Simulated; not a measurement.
**TePtSe: single points about a listed cell**

A set of self-consistent runs on TePtSe under further strains and shifts, swapped elements, to map its energy surface near the listed cell.

Computed with an electronic-structure code (DFT PBEsol, scalar-relativistic, plane waves, PAW, unless a step's input says otherwise).

## Step 1: The system as given

The structure is trigonal, space group P3m1 (No. 156). The conventional cell has a = 3.908 Å, b = 3.908 Å, c = 5.342 Å, α = 90.00°, β = 90.00°, γ = 120.00°. Te (site symmetry 3m) is surrounded by 3 Pt at 2.65 Å. Pt (site symmetry 3m) has 3 Se at 2.59 Å and 3 Te at 2.65 Å as nearest neighbours. Se (site symmetry 3m) has 3 Pt at 2.59 Å as nearest neighbours.

Structure file:

```
Te Pt Se
1.0
     3.90767    0.00000    0.00000
    -1.95383    3.38414    0.00000
     0.00000    0.00000    5.34241
Te Pt Se
1 1 1
Direct
  0.00000 0.00000 0.25262
  0.33333 0.66667 0.99249
  0.66667 0.33333 0.75490
```

The structure comes from the Materials Project (structure only).

## Step 2: A change within a subgroup

Against the listed cell: strain xx, yy, zz, yz, xz, xy = -2.2, -1.2, +1.3, +1.1, +1.9, -0.8 %; atoms moved by 0.03 Å root mean square, at most 0.04 Å.

Contents of input.yaml:

```yaml
crystal:
  lattice:
    - [3.8230664078, -0.0329025596, 0.0723309237]
    - [-1.9400276564, 3.3602515842, 1.09867e-05]
    - [0.098888092, 0.0571104108, 5.4130411994]
  atoms:
    - { symbol: Te, position: [-0.0048132056, -0.0024066028, 0.2594266271] }
    - { symbol: Pt, position: [0.3367432717, 0.6683716409, 0.9868165395] }
    - { symbol: Se, position: [0.6680699339, 0.3340349619, 0.7537558334] }
basis:
  ecutwfc: 420
kpoints:
  mp_grid: { grid: [12, 12, 8] }
hamiltonian:
  xc: pbesol
scf:
  occupations: { method: gaussian, width: 0.1 }
output:
  forces: true
  stress: true
  eigenvalues: true
```

On the command line:

```bash
$ dft run input.yaml --threads 1 --pin off --max-ram 1331MiB --backend cpu --events-out ev --progress --plain --runs-dir out
```

Standard output, shortened:

```text
Warning: 1 symmetry operations that the atoms keep within the bar at which the run's group was sought (crystal.symmetry.tolerance 1.0e-5, or twice it) were not taken beside the 1 unitary ones that the detection took (of a slab, those that keep its plane). If the more symmetric cell is [...]
Warning: RAYON_NUM_THREADS=1 ignored (pool sized by the plan → 1); use --threads N
[...]
Pseudopotentials: kind: paw
Pseudopotential: Te, paw, valence charge 16, recommended cutoff 420 eV (normal), Te.paw
Pseudopotential: Pt, paw, valence charge 18, recommended cutoff 420 eV (normal), Pt.paw
Pseudopotential: Se, paw, valence charge 16, recommended cutoff 420 eV (normal), Se.paw
Functional definition: PBEsol
[...]
Crystal: 3 atoms, lattice volume = 69.161 Å³
Basis set: ecut = 420 eV, 1355 PW (Γ), exchange–correlation on 54×54×80 points (8 copies of the dense FFT grid, shifted against one another)
Bands: 30, of which v1, the nominal top of the filled ones, is band 25 counted from 1 (24 counted from 0)
Symmetry: 1 space group operations
Space group: P1 (ITA 1), of the structure as read, at distance tolerance 4.1e-5 Å
k-points: 580 of 1152 (time reversal used)
[...]
SCF iter   1: F=—  HF=-24710.659971 eV  |F-HF|=—  |Δ(HF+E_count)|=         —  Δρ=3.58e-3  dr2=8.30e-3  ethr=1.77e-3  ⟨swp⟩=6.0  Hψ=72298  notcnv=0
[...]
SCF iter   6: F=-24710.657964 eV  HF=-24710.657964 eV  |F-HF|=8.24e-9  |Δ(HF+E_count)|=   2.17e-7  Δρ=7.13e-6  dr2=4.01e-8  ethr=2.00e-10  ⟨swp⟩=8.2  Hψ=80812  notcnv=0
[...]
SCF converged after 6 iterations
Free energy (F): -24710.657964 eV
[...]
E sigma→0 (E₀):  -24710.655447 eV
Entropy (-TS):   -0.005033 eV (-1.678 meV/atom)
Fermi energy:    12.783469 eV
[...]
--- Forces (eV/Å), atoms counted from 1 ---
  atom   1  Te    -0.10032268    -0.05794380    -0.35787275
  atom   2  Pt    -0.12877353    -0.07434333     0.43915545
  atom   3  Se     0.22909119     0.13228422    -0.08120627
[...]
--- Stress (GPa, compression-positive) ---
        0.357351      -0.149564      -1.305830
       -0.149564       0.529652      -0.754063
       -1.305829      -0.754062      -3.233057
  P = ⅓ Tr σ = -0.7820 GPa (-7.820 kbar)
--- Band table (eV; the first three rows and the last of 580) ---
[...]
```

It took 40 s on 1 thread of an x86-64 CPU, shared host; peak memory 1.2 GiB.

Sizes of the forces (eV/Å): Te1 0.38, Pt2 0.46, Se3 0.28.

## Step 3: A distortion of lower symmetry

The change: strain xx, yy, zz, yz, xz, xy = +2.6, +6.0, +5.3, -2.0, +0.0, +0.0 %; atoms moved by 0.10 Å root mean square, at most 0.12 Å.

Contents of input.yaml:

```yaml
crystal:
  lattice:
    - [4.0096575265, 0.0, 0.0]
    - [-2.0048287633, 3.585732419, -0.0669382743]
    - [0.0, -0.1056729584, 5.6236391782]
  atoms:
    - { symbol: Te, position: [-0.0042083975, -0.008416795, 0.230328956] }
    - { symbol: Pt, position: [0.3444818619, 0.6889637339, 1.0043011439] }
    - { symbol: Se, position: [0.6597265356, 0.3194530611, 0.7653689001] }
basis:
  ecutwfc: 420
kpoints:
  mp_grid: { grid: [12, 12, 8] }
hamiltonian:
  xc: pbesol
scf:
  occupations: { method: gaussian, width: 0.1 }
output:
  forces: true
  stress: true
  eigenvalues: true
```

On the command line:

```bash
$ dft run input.yaml --threads 1 --pin off --max-ram 1331MiB --backend cpu --events-out ev --progress --plain --runs-dir out
```

Standard output, shortened:

```text
Warning: RAYON_NUM_THREADS=1 ignored (pool sized by the plan → 1); use --threads N
[...]
[... 5 set-up lines as earlier in the session ...]
[...]
Crystal: 3 atoms, lattice volume = 80.826 Å³
Basis set: ecut = 420 eV, 1569 PW (Γ), exchange–correlation on 54×60×80 points (8 copies of the dense FFT grid, shifted against one another)
Bands: 30, of which v1, the nominal top of the filled ones, is band 25 counted from 1 (24 counted from 0)
Symmetry: 2 space group operations
Space group: Cm (ITA 8), of the structure as read, at distance tolerance 4.3e-5 Å
k-points: 320 of 1152 (time reversal used)
[...]
SCF iter   1: F=—  HF=-24710.215251 eV  |F-HF|=—  |Δ(HF+E_count)|=         —  Δρ=3.64e-3  dr2=1.17e-2  ethr=1.77e-3  ⟨swp⟩=6.2  Hψ=40635  notcnv=0
[...]
SCF iter   6: F=-24710.213067 eV  HF=-24710.213067 eV  |F-HF|=2.31e-9  |Δ(HF+E_count)|=   6.25e-7  Δρ=7.05e-6  dr2=7.04e-8  ethr=2.00e-10  ⟨swp⟩=8.8  Hψ=45244  notcnv=0
[...]
SCF converged after 6 iterations
Free energy (F): -24710.213067 eV
[...]
E sigma→0 (E₀):  -24710.210366 eV
Entropy (-TS):   -0.005402 eV (-1.801 meV/atom)
Fermi energy:    10.095390 eV
[...]
--- Forces (eV/Å), atoms counted from 1 ---
  atom   1  Te    -0.00000000     0.94954601     0.12417044
  atom   2  Pt     0.00000000    -1.14903295    -1.11300034
  atom   3  Se    -0.00000000     0.19952948     0.98897606
[...]
--- Stress (GPa, compression-positive) ---
       -6.172489       0.000000      -0.000000
        0.000000     -11.363959       2.246325
       -0.000000       2.246324      -5.368605
  P = ⅓ Tr σ = -7.6350 GPa (-76.350 kbar)
--- Band table (eV; the first three rows and the last of 320) ---
[...]
```

It took 20 s on 1 thread of an x86-64 CPU, shared host; peak memory 0.93 GiB.

## Step 4: One element swapped, cell strained: Pt → Ta, first probe

Against the listed cell: Ta takes all sites of Pt, and lengths are scaled by 1.052 as a first guess of the size; strain xx, yy, zz, yz, xz, xy = -3.2, -3.2, -3.2, +0.0, +0.0, +0.0 %.

Contents of input.yaml:

```yaml
crystal:
  lattice:
    - [3.9799120449, 0.0, 0.0]
    - [-1.9899560224, 3.4467049357, 0.0]
    - [0.0, 0.0, 5.441184605]
  atoms:
    - { symbol: Te, position: [0.0, 0.0, 0.25261467] }
    - { symbol: Ta, position: [0.33333333, 0.66666667, 0.99248566] }
    - { symbol: Se, position: [0.66666667, 0.33333333, 0.75489867] }
basis:
  ecutwfc: 420
kpoints:
  mp_grid: { grid: [6, 6, 4] }
hamiltonian:
  xc: pbesol
scf:
  occupations: { method: gaussian, width: 0.1 }
output:
  forces: true
  stress: true
  eigenvalues: true
```

On the command line:

```bash
$ dft run input.yaml --threads 1 --pin off --max-ram 1331MiB --backend cpu --events-out ev --progress --plain --runs-dir out
```

Standard output, shortened:

```text
[...]
SCF converged after 7 iterations
Free energy (F): -22132.764349 eV
[...]
E sigma→0 (E₀):  -22132.757308 eV
Entropy (-TS):   -0.014081 eV (-4.694 meV/atom)
Fermi energy:    11.557418 eV
[...]
--- Forces (eV/Å), atoms counted from 1 ---
  atom   1  Te     0.00000000    -0.00000000     2.47599139
  atom   2  Ta     0.00000000     0.00000000    -1.58328389
  atom   3  Se    -0.00000000     0.00000000    -0.89267400
[...]
--- Stress (GPa, compression-positive) ---
       -2.285695       0.000000       0.000000
        0.000000      -2.285695      -0.000000
        0.000000      -0.000000      11.871973
  P = ⅓ Tr σ = 2.4335 GPa (24.335 kbar)
--- Band table (eV; the first three rows and the last of 24) ---
  k-point 0: bands = ["-57.3276", "-36.3864", "-36.3864", "-36.3809", "-36.3773", "-36.3773", "-25.2892", "-25.2892", "-25.2300", "-25.2300", "-25.2282", "-23.8328", "-23.8328", "-23.7363", "-2.7212", "0.1671", "5.6284", "7.2051", "7.2051", "10.9946", "10.9946", "11.2191", "11.2191", [...]
[...]
```

It took 2 s on 1 thread of an x86-64 CPU, shared host; peak memory 0.47 GiB.

## Step 5: Substitution of an element, cell strained: Pt → Ta

input.yaml, as its differences from that of step 4:

```diff
@@ -12,3 +12,3 @@
 kpoints:
-  mp_grid: { grid: [6, 6, 4] }
+  mp_grid: { grid: [12, 12, 8] }
 hamiltonian:
```

On the command line:

```bash
$ dft run input.yaml --threads 1 --pin off --max-ram 1331MiB --backend cpu --events-out ev --progress --plain --runs-dir out
```

Standard output, shortened:

```text
Warning: RAYON_NUM_THREADS=1 ignored (pool sized by the plan → 1); use --threads N
[...]
[... 2 set-up lines as earlier in the session ...]
Pseudopotential: Ta, paw, valence charge 13, recommended cutoff 420 eV (normal), Ta.paw
[... 2 set-up lines as earlier in the session ...]
[...]
Crystal: 3 atoms, lattice volume = 74.640 Å³
Basis set: ecut = 420 eV, 1471 PW (Γ), exchange–correlation on 54×54×80 points (8 copies of the dense FFT grid, shifted against one another)
Bands: 27, of which v1, the nominal top of the filled ones, is band 23 counted from 1 (22 counted from 0)
Symmetry: 6 space group operations
Space group: P3m1 (ITA 156), of the structure as read, at distance tolerance 4.2e-5 Å
k-points: 131 of 1152 (time reversal used)
[...]
SCF iter   1: F=—  HF=-22132.718420 eV  |F-HF|=—  |Δ(HF+E_count)|=         —  Δρ=3.79e-3  dr2=1.15e-2  ethr=1.77e-3  ⟨swp⟩=6.0  Hψ=15510  notcnv=0
[...]
SCF iter   8: F=-22132.716955 eV  HF=-22132.716955 eV  |F-HF|=2.56e-9  |Δ(HF+E_count)|=   1.67e-8  Δρ=3.95e-6  dr2=9.33e-9  ethr=2.22e-10  ⟨swp⟩=6.2  Hψ=14492  notcnv=0
[...]
SCF converged after 8 iterations
Free energy (F): -22132.716955 eV
[...]
E sigma→0 (E₀):  -22132.702998 eV
Entropy (-TS):   -0.027914 eV (-9.305 meV/atom)
Fermi energy:    11.533799 eV
[...]
--- Forces (eV/Å), atoms counted from 1 ---
  atom   1  Te     0.00000000    -0.00000000     2.47871545
  atom   2  Ta     0.00000000     0.00000000    -1.61402159
  atom   3  Se    -0.00000000     0.00000000    -0.86464036
[...]
--- Stress (GPa, compression-positive) ---
       -2.095934       0.000000       0.000000
        0.000000      -2.095934      -0.000000
        0.000000      -0.000000      11.895002
  P = ⅓ Tr σ = 2.5677 GPa (25.677 kbar)
--- Band table (eV; the first three rows and the last of 131) ---
[... band rows left out ...]
[...]
```

Run time: 9.5 s. Hardware: 1 thread of an x86-64 CPU, shared host; peak memory 0.61 GiB.

## Step 6: A change within a subgroup

Against the listed cell: strain xx, yy, zz, yz, xz, xy = -0.8, -0.1, -1.0, +0.6, +1.0, -0.5 %; atoms moved by 0.03 Å root mean square, at most 0.04 Å.

Contents of input.yaml:

```yaml
crystal:
  lattice:
    - [3.8782035949, -0.0214921707, 0.0390766741]
    - [-1.9577145633, 3.3908582039, -1.18536e-05]
    - [0.0534241448, 0.0308257315, 5.287441035]
  atoms:
    - { symbol: Te, position: [-0.0020581554, -0.0010290777, 0.2595327975] }
    - { symbol: Pt, position: [0.3349029237, 0.6674514668, 0.9921908241] }
    - { symbol: Se, position: [0.6671552317, 0.3335776109, 0.7482753784] }
basis:
  ecutwfc: 420
kpoints:
  mp_grid: { grid: [12, 12, 8] }
hamiltonian:
  xc: pbesol
scf:
  occupations: { method: gaussian, width: 0.1 }
output:
  forces: true
  stress: true
  eigenvalues: true
  populations: true
```

On the command line:

```bash
$ dft run input.yaml --threads 1 --pin off --max-ram 1331MiB --backend cpu --events-out ev --progress --plain --runs-dir out
```

Standard output, shortened:

```text
Warning: 1 symmetry operations that the atoms keep within the bar at which the run's group was sought (crystal.symmetry.tolerance 1.0e-5, or twice it) were not taken beside the 1 unitary ones that the detection took (of a slab, those that keep its plane). If the more symmetric cell is [...]
Warning: RAYON_NUM_THREADS=1 ignored (pool sized by the plan → 1); use --threads N
[...]
[... 5 set-up lines as earlier in the session ...]
[...]
Crystal: 3 atoms, lattice volume = 69.300 Å³
Basis set: ecut = 420 eV, 1371 PW (Γ), exchange–correlation on 54×54×72 points (8 copies of the dense FFT grid, shifted against one another)
Bands: 30, of which v1, the nominal top of the filled ones, is band 25 counted from 1 (24 counted from 0)
[... 1 set-up line as earlier in the session ...]
[...]
k-points: 580 of 1152 (time reversal used)
[...]
SCF iter   1: F=—  HF=-24710.699158 eV  |F-HF|=—  |Δ(HF+E_count)|=         —  Δρ=3.80e-3  dr2=1.03e-2  ethr=1.77e-3  ⟨swp⟩=6.0  Hψ=72542  notcnv=0
[...]
SCF iter   6: F=-24710.696873 eV  HF=-24710.696873 eV  |F-HF|=1.52e-8  |Δ(HF+E_count)|=   2.27e-7  Δρ=7.04e-6  dr2=4.38e-8  ethr=2.00e-10  ⟨swp⟩=8.2  Hψ=81763  notcnv=0
[...]
SCF converged after 6 iterations
Free energy (F): -24710.696873 eV
[...]
E sigma→0 (E₀):  -24710.694265 eV
Entropy (-TS):   -0.005216 eV (-1.739 meV/atom)
Fermi energy:    12.732738 eV
[...]
--- Forces (eV/Å), atoms counted from 1 ---
  atom   1  Te    -0.05898432    -0.03399407    -0.16360987
  atom   2  Pt    -0.04464683    -0.02579753    -0.07935635
  atom   3  Se     0.10362846     0.05979008     0.24306928
[...]
--- Stress (GPa, compression-positive) ---
       -1.652638       0.050788      -0.724275
        0.050788      -1.711700      -0.417723
       -0.724275      -0.417723      -3.596236
  P = ⅓ Tr σ = -2.3202 GPa (-23.202 kbar)
--- Band table (eV; the first three rows and the last of 580) ---
[...]
--- Löwdin populations: 3 sites ---
  site symbol       q [e]
     0     Te     15.8444
     1     Pt     17.6533
     2     Se     16.2744
  spilling = 0.004559 (of n_electrons = 50.000000)
```

Run time: 49 s. Hardware: 1 thread of an x86-64 CPU, shared host; peak memory 1.2 GiB.

Site by site:

```csv
atom,Löwdin electrons
Te1,15.84
Pt2,17.65
Se3,16.27
```

The Löwdin counts miss 0.23 of the 50 electrons, which the atomic orbitals do not span, so they are no charges.

## Step 7: A change within the space group

Against the listed cell: strain xx, yy, zz, yz, xz, xy = -4.9, -4.9, +4.1, +0.0, +0.0, +0.0 %; atoms moved by 0.15 Å root mean square, at most 0.20 Å.

Contents of input.yaml:

```yaml
crystal:
  lattice:
    - [3.7175984645, 0.0, 0.0]
    - [-1.8587992323, 3.2195347114, 0.0]
    - [0.0, 0.0, 5.5633767429]
  atoms:
    - { symbol: Te, position: [0.0, 0.0, 0.2608441364] }
    - { symbol: Pt, position: [0.33333333, 0.66666667, 0.9547301773] }
    - { symbol: Se, position: [0.66666667, 0.33333333, 0.7844246862] }
basis:
  ecutwfc: 420
kpoints:
  mp_grid: { grid: [12, 12, 8] }
hamiltonian:
  xc: pbesol
scf:
  occupations: { method: gaussian, width: 0.1 }
output:
  forces: true
  stress: true
  eigenvalues: true
```

On the command line:

```bash
$ dft run input.yaml --threads 1 --pin off --max-ram 1331MiB --backend cpu --events-out ev --progress --plain --runs-dir out
```

Standard output, shortened:

```text
Warning: RAYON_NUM_THREADS=1 ignored (pool sized by the plan → 1); use --threads N
[...]
[... 5 set-up lines as earlier in the session ...]
[...]
Crystal: 3 atoms, lattice volume = 66.588 Å³
Basis set: ecut = 420 eV, 1303 PW (Γ), exchange–correlation on 50×50×80 points (8 copies of the dense FFT grid, shifted against one another)
Bands: 30, of which v1, the nominal top of the filled ones, is band 25 counted from 1 (24 counted from 0)
[... 1 set-up line as earlier in the session ...]
Space group: P3m1 (ITA 156), of the structure as read, at distance tolerance 4.1e-5 Å
k-points: 131 of 1152 (time reversal used)
[...]
SCF iter   1: F=—  HF=-24709.812644 eV  |F-HF|=—  |Δ(HF+E_count)|=         —  Δρ=4.59e-3  dr2=2.17e-2  ethr=1.77e-3  ⟨swp⟩=6.1  Hψ=16443  notcnv=0
[...]
SCF iter   6: F=-24709.807095 eV  HF=-24709.807095 eV  |F-HF|=2.18e-9  |Δ(HF+E_count)|=   1.66e-7  Δρ=1.34e-5  dr2=7.17e-8  ethr=2.00e-10  ⟨swp⟩=6.6  Hψ=20433  notcnv=0
[...]
SCF converged after 6 iterations
Free energy (F): -24709.807095 eV
[...]
E sigma→0 (E₀):  -24709.803170 eV
Entropy (-TS):   -0.007849 eV (-2.616 meV/atom)
Fermi energy:    13.627180 eV
[...]
--- Forces (eV/Å), atoms counted from 1 ---
  atom   1  Te     0.00000000    -0.00000000    -0.45875584
  atom   2  Pt    -0.00000000     0.00000000     3.96419867
  atom   3  Se     0.00000000    -0.00000000    -3.50542095
[...]
--- Stress (GPa, compression-positive) ---
       15.885240      -0.000000      -0.000000
       -0.000000      15.885240       0.000000
        0.000000       0.000000       3.985778
  P = ⅓ Tr σ = 11.9188 GPa (119.188 kbar)
--- Band table (eV; the first three rows and the last of 131) ---
[...]
```

It took 8.1 s on 1 thread of an x86-64 CPU, shared host; peak memory 0.6 GiB.

## Step 8: Results

```
step                                                case  energy (meV/atom)  pressure (GPa)  largest force (eV/Å)  gap on the mesh (eV)
   2                          a change within a subgroup               +0.0            -0.8                  0.46                  0.00
   3                      a distortion of lower symmetry             +148.4            -7.6                  1.60                  0.00
   5  substitution of an element, cell strained: Pt → Ta                n/a             2.6                  2.48                  0.00
   6                          a change within a subgroup              -12.9            -2.3                  0.27                  0.00
   7                     a change within the space group             +284.1            11.9                  3.96                  0.00
```

Energies are counted from step 2, with the smearing taken to zero. Other atoms or functionals have another zero of energy (n/a). A gap of 0.00 means none on the mesh at this level.

Among the distorted cells of the listed formula and level the largest force, 3.96 eV/Å, acts on Pt2 in step 7. The distorted cells of the listed formula and level show no gap on the mesh. Spin-orbit coupling is left out for Pt, Ta, Te. Spin polarisation is off in the runs that give these values; a magnetic solution could lie lower.
